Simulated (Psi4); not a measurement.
# quartet SnH2ClO2: levels of theory compared

We compute a comparison of 6 runs (U-revPBE/def2-SVP, UB3LYP/def2-SVP, UM06-L/def2-SVP, UPBE/def2-SVP, UPBE0/def2-SVP, UTPSS/def2-SVP) of quartet SnH2ClO2. 

The results are computed with Psi4 1.11.

2 further runs of the same task are left out: 2 that didn't finish.

### Step 1. The system as given

SnH2ClO2: 6 atoms, total charge 0, spin state quartet. As SMILES of the parent species, `[OH][Sn]([OH])[Cl]`. Geometry: relaxed at PBE0-D4/def2-TZVP. This is one conformer, not always the lowest. That shape belongs to the parent species and isn't relaxed for this state.

Bond lengths: O1–Sn2 1.969 Å, Sn2–O3 1.960 Å, Sn2–Cl4 2.349 Å, O1–H5 0.962 Å, O3–H6 0.964 Å. Angles: O1–Sn2–O3 101.9°, O1–Sn2–Cl4 109.1°, O3–Sn2–Cl4 108.0°, Sn2–O1–H5 114.3°, Sn2–O3–H6 110.7°.

### Step 2. Energy and gradient at U-revPBE/def2-SVP (core potential) (run 1)

Contents of clh2o2sn.xyz:

```xyz
6
ClH2O2Sn
O     -0.447400     1.400500    -0.158300
Sn     0.371800    -0.318200    -0.659700
O      1.256500    -0.847900     1.007700
Cl    -1.328200    -1.877100    -1.106600
H     -1.182700     1.666400    -0.718500
H      1.372100    -0.087800     1.589200
```

Contents of clh2o2sn.py:

```python
import psi4

psi4.set_memory(1600000000)
psi4.set_num_threads(1)
psi4.core.set_output_file('run.log', False)

with open('clh2o2sn.xyz') as f:
    atoms = ''.join(f.readlines()[2:])
mol = psi4.geometry('0 4\n' + atoms + 'symmetry c1\nno_reorient\nno_com')

psi4.set_options({
    'basis': 'def2-SVP',
    'reference': 'uks',
    'puream': True,
    'e_convergence': 1e-09,
    'd_convergence': 1e-08,
    'scf_type': 'pk',
    'dft_radial_points': 99,
    'dft_spherical_points': 590,
    'maxiter': 100,
})

e, wfn = psi4.gradient("revpbe", molecule=mol, return_wfn=True)
psi4.oeprop(wfn, "MULLIKEN_CHARGES", "LOWDIN_CHARGES", "WIBERG_LOWDIN_INDICES")
print('gradient / Eh bohr^-1')
print(e.np.round(6))
print(f'energy = {wfn.energy():.10f} Eh')
```

Started as:

```sh
$ python clh2o2sn.py
```

run.log:

```text
[...]
    !!!  WARNING: ECP capability is in beta. Please check occupations closely.  !!!
[...]
  Running in c1 symmetry.
[...]
  Nuclear repulsion =  256.603148415413614
[...]
  Multiplicity = 4
[...]
  Nalpha       = 30
  Nbeta        = 27
[...]
    Number of basis functions: 82
[...]
   @UKS iter   1:  -824.92218107498832   -6.06296e-01   1.43321e-02 DIIS/ADIIS
[...]
   @UKS iter  33:  -825.60986459310891   -1.25056e-12   1.90170e-09 DIIS
[...]
   @S^2 Observed:                3.753037396E+00
[...]
  @UKS Final Energy:  -825.60986459310891
   => Energetics <=
    Nuclear Repulsion Energy =            256.6031484154136137
    One-Electron Energy =               -1731.1898831978223825
    Two-Electron Energy =                 713.1323062972004436
    DFT Exchange-Correlation Energy =     -64.1554361079006696
    Empirical Dispersion Energy =           0.0000000000000000
    VV10 Nonlocal Energy =                  0.0000000000000000
    Total Energy =                       -825.6098645931089095
[...]
  -Total Gradient:
     Atom            X                  Y                   Z
    ------   -----------------  -----------------  -----------------
       1       -0.012233658626    -0.078506218328    -0.053332397651
       2       -0.022398524979     0.027609636357     0.059293959083
       3       -0.024887340624     0.026542959587    -0.034902373437
       4        0.028577591374     0.046364541787     0.013813996212
       5        0.031839245155    -0.009241290897     0.026935048114
       6       -0.000913485890    -0.012758969504    -0.011742242968
[...]
```

The script printed:

```text
gradient / Eh bohr^-1
[[-0.012234 -0.078506 -0.053332]
 [-0.022399  0.02761   0.059294]
 [-0.024887  0.026543 -0.034902]
 [ 0.028578  0.046365  0.013814]
 [ 0.031839 -0.009241  0.026935]
 [-0.000913 -0.012759 -0.011742]]
energy = -825.6098645931 Eh
```

It took 29 s on 1 thread of Intel Xeon 6975P-C (Granite Rapids), shared host; peak memory 0.88 GiB.

### Step 3. Energy and forces at UB3LYP/def2-SVP (core potential) (run 2)

Contents of clh2o2sn.inp:

```
memory 1600 MB

molecule system {
  0 4
  O     -0.84546347     2.64656144    -0.29914365
  Sn     0.70260017    -0.60131085    -1.24665232
  O      2.37444088    -1.60229878     1.90427702
  Cl    -2.50993424    -3.54720491    -2.09117093
  H     -2.23497909     3.14903961    -1.35776822
  H      2.59289322    -0.16591795     3.00315276
  units bohr
  symmetry c1
  no_reorient
  no_com
}

set basis def2-SVP
set reference uks
set puream true
set e_convergence 1e-09
set d_convergence 1e-08
set scf_type pk
set dft_radial_points 99
set dft_spherical_points 590
set maxiter 100

e_tot = gradient('b3lyp')
```

Started as:

```sh
$ psi4 -i clh2o2sn.inp -o clh2o2sn.out -n 1
```

clh2o2sn.out:

```text
[...]
    !!!  WARNING: ECP capability is in beta. Please check occupations closely.  !!!
[...]
  Running in c1 symmetry.
[...]
  Nuclear repulsion =  256.603148435302217
[...]
  Multiplicity = 4
[...]
  Nalpha       = 30
  Nbeta        = 27
[...]
    Number of basis functions: 82
[...]
   @UKS iter   1:  -825.15630003835736   -8.79576e-01   1.37224e-02 DIIS/ADIIS
[...]
   @UKS iter  42:  -825.75696385868196   -5.57066e-12   9.31961e-09 DIIS
[...]
   @S^2 Observed:                3.758581803E+00
[...]
  @UKS Final Energy:  -825.75696385868196
   => Energetics <=
    Nuclear Repulsion Energy =            256.6031484353022165
    One-Electron Energy =               -1731.4206003672979932
    Two-Electron Energy =                 701.0481185609975228
    DFT Exchange-Correlation Energy =     -51.9876304876837523
    Empirical Dispersion Energy =           0.0000000000000000
    VV10 Nonlocal Energy =                  0.0000000000000000
    Total Energy =                       -825.7569638586819565
[...]
  -Total Gradient:
     Atom            X                  Y                   Z
    ------   -----------------  -----------------  -----------------
       1       -0.001654002225    -0.060770348750    -0.018521047344
       2        0.008800387923     0.018243132590     0.046856353417
       3       -0.051607746286     0.045740039986    -0.043935140444
       4        0.023671346604     0.031026246346     0.021740166173
       5        0.023160391959    -0.011637747586     0.014638655628
       6       -0.002379073549    -0.022588336398    -0.020726475826
[...]
```

Wall time 36 s (1 thread of Intel Xeon 6975P-C (Granite Rapids), shared host); peak memory 0.88 GiB.

Runs 3 to 4 aren't shown in full; the table further down has their settings and results.

### Step 4. Energy and forces at UPBE0/def2-SVP (core potential) (run 5)

clh2o2sn.xyz is that of step 2.

Contents of job.py:

```python
import psi4

psi4.set_memory('1600 MB')
psi4.set_num_threads(1)
psi4.set_output_file('clh2o2sn.out', False)

with open('clh2o2sn.xyz') as f:
    atoms = ''.join(f.readlines()[2:])
m = psi4.geometry('0 4\n' + atoms + 'symmetry c1\nno_reorient\nno_com')

options = {'basis': 'def2-SVP', 'reference': 'uks', 'puream': True, 'e_convergence': 1e-09, 'd_convergence': 1e-08, 'scf_type': 'pk', 'dft_radial_points': 99, 'dft_spherical_points': 590, 'maxiter': 100}
psi4.set_options(options)

energy_value, wavefunction = psi4.gradient("pbe0", molecule=m, return_wfn=True)
psi4.oeprop(wavefunction, "MULLIKEN_CHARGES", "MAYER_INDICES", "QUADRUPOLE", title="PBE0")
print('gradient / Eh bohr^-1')
print(energy_value.np.round(6))
print(f'energy = {wavefunction.energy():.10f} Eh')
```

Started as:

```sh
$ python job.py
```

clh2o2sn.out:

```text
[...]
    !!!  WARNING: ECP capability is in beta. Please check occupations closely.  !!!
[...]
  Running in c1 symmetry.
[...]
  Nuclear repulsion =  256.603148415413614
[...]
  Multiplicity = 4
[...]
  Nalpha       = 30
  Nbeta        = 27
[...]
    Number of basis functions: 82
[...]
   @UKS iter   1:  -824.86120938082831   -1.00461e+00   1.25225e-02 ADIIS/DIIS
[...]
   @UKS iter  54:  -825.36428869509746   -7.16227e-12   8.02294e-09 DIIS
[...]
   @S^2 Observed:                3.759998973E+00
[...]
  @UKS Final Energy:  -825.36428869509746
   => Energetics <=
    Nuclear Repulsion Energy =            256.6031484154136137
    One-Electron Energy =               -1731.3041766196706703
    Two-Electron Energy =                 697.8333653524429110
    DFT Exchange-Correlation Energy =     -48.4966258432834039
    Empirical Dispersion Energy =           0.0000000000000000
    VV10 Nonlocal Energy =                  0.0000000000000000
    Total Energy =                       -825.3642886950974571
[...]
  -Total Gradient:
     Atom            X                  Y                   Z
    ------   -----------------  -----------------  -----------------
       1       -0.000496442618    -0.063502900985    -0.016920636986
       2        0.016098062282     0.027584510324     0.045638376656
       3       -0.051322686458     0.043471053756    -0.045102770157
       4        0.013870015161     0.022736470525     0.019133085814
       5        0.023080527583    -0.011227724022     0.013650881655
       6       -0.001241598914    -0.019052947543    -0.016350601090
[...]
```

The script printed:

```text
gradient / Eh bohr^-1
[[-0.000496 -0.063503 -0.016921]
 [ 0.016098  0.027585  0.045638]
 [-0.051323  0.043471 -0.045103]
 [ 0.01387   0.022736  0.019133]
 [ 0.023081 -0.011228  0.013651]
 [-0.001242 -0.019053 -0.016351]]
energy = -825.3642886951 Eh
```

It took 43 s on 1 thread of Intel Xeon 6975P-C (Granite Rapids), shared host; peak memory 0.87 GiB.

### Step 5. A single-point energy at UTPSS/def2-SVP (core potential) (run 6)

Contents of clh2o2sn.inp:

```
memory 1600 mb

molecule system {
  0 4
  O     -0.447400     1.400500    -0.158300
  Sn     0.371800    -0.318200    -0.659700
  O      1.256500    -0.847900     1.007700
  Cl    -1.328200    -1.877100    -1.106600
  H     -1.182700     1.666400    -0.718500
  H      1.372100    -0.087800     1.589200
  units angstrom
  symmetry c1
  no_reorient
  no_com
}

set reference uks
set puream true
set e_convergence 1e-09
set d_convergence 1e-08
set scf_type pk
set dft_radial_points 99
set dft_spherical_points 590
set maxiter 100

e_tot, wfn = energy("tpss/def2-SVP", return_wfn=True)
```

Started as:

```sh
$ psi4 -i clh2o2sn.inp -o clh2o2sn.out -n 1
```

clh2o2sn.out:

```text
[...]
    !!!  WARNING: ECP capability is in beta. Please check occupations closely.  !!!
[...]
  Running in c1 symmetry.
[...]
  Nuclear repulsion =  256.603148415413614
[...]
  Multiplicity = 4
[...]
  Nalpha       = 30
  Nbeta        = 27
[...]
    Number of basis functions: 82
[...]
   @UKS iter   1:  -824.96833175799975   -6.45827e-01   1.42419e-02 ADIIS/DIIS
[...]
   @UKS iter  30:  -825.64287020737368   -6.82121e-12   5.28738e-09 DIIS
[...]
   @S^2 Observed:                3.753922846E+00
[...]
  @UKS Final Energy:  -825.64287020737368
   => Energetics <=
    Nuclear Repulsion Energy =            256.6031484154136137
    One-Electron Energy =               -1731.1530159739986630
    Two-Electron Energy =                 713.0975353363157865
    DFT Exchange-Correlation Energy =     -64.1905379851044273
    Empirical Dispersion Energy =           0.0000000000000000
    VV10 Nonlocal Energy =                  0.0000000000000000
    Total Energy =                       -825.6428702073736758
[...]
 Multipole Moments:
 ------------------------------------------------------------------------------------
     Multipole            Electronic (a.u.)      Nuclear  (a.u.)        Total (a.u.)
 ------------------------------------------------------------------------------------
 L = 1.  Multiply by 2.5417464519 to convert [e a0] to [Debye]
 Dipole X            :         14.9346224          -14.6219449            0.3126775
 Dipole Y            :         63.0352252          -62.1940993            0.8411259
 Dipole Z            :         48.5731127          -48.4898055            0.0833072
 Magnitude           :                                                    0.9012215
[...]
```

It took 64 s on 1 thread of Intel Xeon 6975P-C (Granite Rapids), shared host; peak memory 1 GiB.

### Step 6. The series

```csv
run,level,task,energy (Eh),dipole moment (D),HOMO energy (eV),⟨S²⟩,wall time
1,U-revPBE/def2-SVP (core potential),gradient,-825.609865,2.00,-1.19,3.753,29 s
2,UB3LYP/def2-SVP (core potential),gradient,-825.756964,2.63,-1.73,3.759,36 s
3,UM06-L/def2-SVP (core potential),energy,-825.820959,2.65,-1.08,3.757,50 s
4,UPBE/def2-SVP (core potential),energy,-825.350601,1.92,-1.24,3.753,25 s
5,UPBE0/def2-SVP (core potential),gradient,-825.364289,3.15,-1.98,3.760,43 s
6,UTPSS/def2-SVP (core potential),energy,-825.642870,2.29,-1.26,3.754,64 s
```

### Step 7. What came out

| quantity | value |
| --- | --- |
| run 6: total energy | -825.64287 Eh |
| run 6: dipole moment | 2.29 D |
| run 6: HOMO energy (highest over α and β) | -1.26 eV |
| run 6: ⟨S²⟩ | 3.754 |

What this shows: The dipole moment (its size) runs from 1.92 D (UPBE/def2-SVP) to 3.15 D (UPBE0/def2-SVP). Totals of different functionals can't be ranked against each other. All runs together took 4.1 min, the longest 64 s.
